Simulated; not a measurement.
Task: a comparison of dispersion corrections of C₂H₇BSi, SMILES [SiH3]B1CC1, with the program through its Python package. Give the script and its output.

```yaml
atoms:
  - { symbol: Si, position_ang: [-0.8793, 1.4850, -0.8137] }
  - { symbol: B, position_ang: [-0.0263, 0.0160, -0.0177] }
  - { symbol: C, position_ang: [0.2933, -0.9463, 1.2106] }
  - { symbol: C, position_ang: [1.0425, -1.2404, -0.0649] }
  - { symbol: H, position_ang: [-1.7737, 1.0500, -1.9474] }
  - { symbol: H, position_ang: [-1.7623, 2.2126, 0.1838] }
  - { symbol: H, position_ang: [0.0975, 2.4796, -1.3386] }
  - { symbol: H, position_ang: [-0.4795, -1.5918, 1.5049] }
  - { symbol: H, position_ang: [0.9760, -0.4456, 2.0278] }
  - { symbol: H, position_ang: [0.5497, -2.1106, -0.5980] }
  - { symbol: H, position_ang: [2.0275, -0.9654, -0.1263] }
```

`disp_c2h7bsi.py`:
```python
"""Size of D3 and D4 in C2H7BSi."""

import dft as az

BASIS = "def2-SVP"

geometry_ang = [
    ("Si", [-0.8793, 1.485, -0.8137]),
    ("B", [-0.0263, 0.016, -0.0177]),
    ("C", [0.2933, -0.9463, 1.2106]),
    ("C", [1.0425, -1.2404, -0.0649]),
    ("H", [-1.7737, 1.05, -1.9474]),
    ("H", [-1.7623, 2.2126, 0.1838]),
    ("H", [0.0975, 2.4796, -1.3386]),
    ("H", [-0.4795, -1.5918, 1.5049]),
    ("H", [0.976, -0.4456, 2.0278]),
    ("H", [0.5497, -2.1106, -0.598]),
    ("H", [2.0275, -0.9654, -0.1263]),
]
c2h7bsi = az.Crystal.molecule()
for symbol, xyz in geometry_ang:
    c2h7bsi = c2h7bsi.atom(symbol, xyz)

setup = c2h7bsi.calculation().basis(gaussian=BASIS)
for name in ["revpbe", "r2scan"]:
    for correction in ("d3bj", "d4"):
        data = setup.functional(name, dispersion=correction).run().report
        print(f"{name:8s} {correction:5s} total {data['free_energy_ev']:.5f} eV, of which dispersion {1000 * data['dispersion']['energy']['ev']:.2f} meV")
```

```console
$ python disp_c2h7bsi.py
revpbe   d3bj  total -10733.10412 eV, of which dispersion -494.65 meV
revpbe   d4    total -10733.21106 eV, of which dispersion -601.58 meV
DeckWarning: the engine holds no damping parameters fitted to this dispersion correction and functional, so the run takes those fitted to r2scan beside the three-body term, which d3bj leaves out (hamiltonian.dispersion, under Limitations)
r2scan   d3bj  total -10732.42204 eV, of which dispersion -56.38 meV
r2scan   d4    total -10732.41311 eV, of which dispersion -47.45 meV
```
(Warnings from the package without file and line.)

Notes:
- Total energies depend on the basis set; only differences at equal settings carry meaning.
- The geometry is a force-field or estimated start, not a minimum of this method, and the basis set is short of its limit. D4 holds the three-body term, and d3bj doesn't.
- A dispersion term here runs with damping parameters fitted for another variant or functional.
- Run time: 15 s on 1 thread of Arm Neoverse V2, with other jobs on the host, peak memory 0.2 GiB.
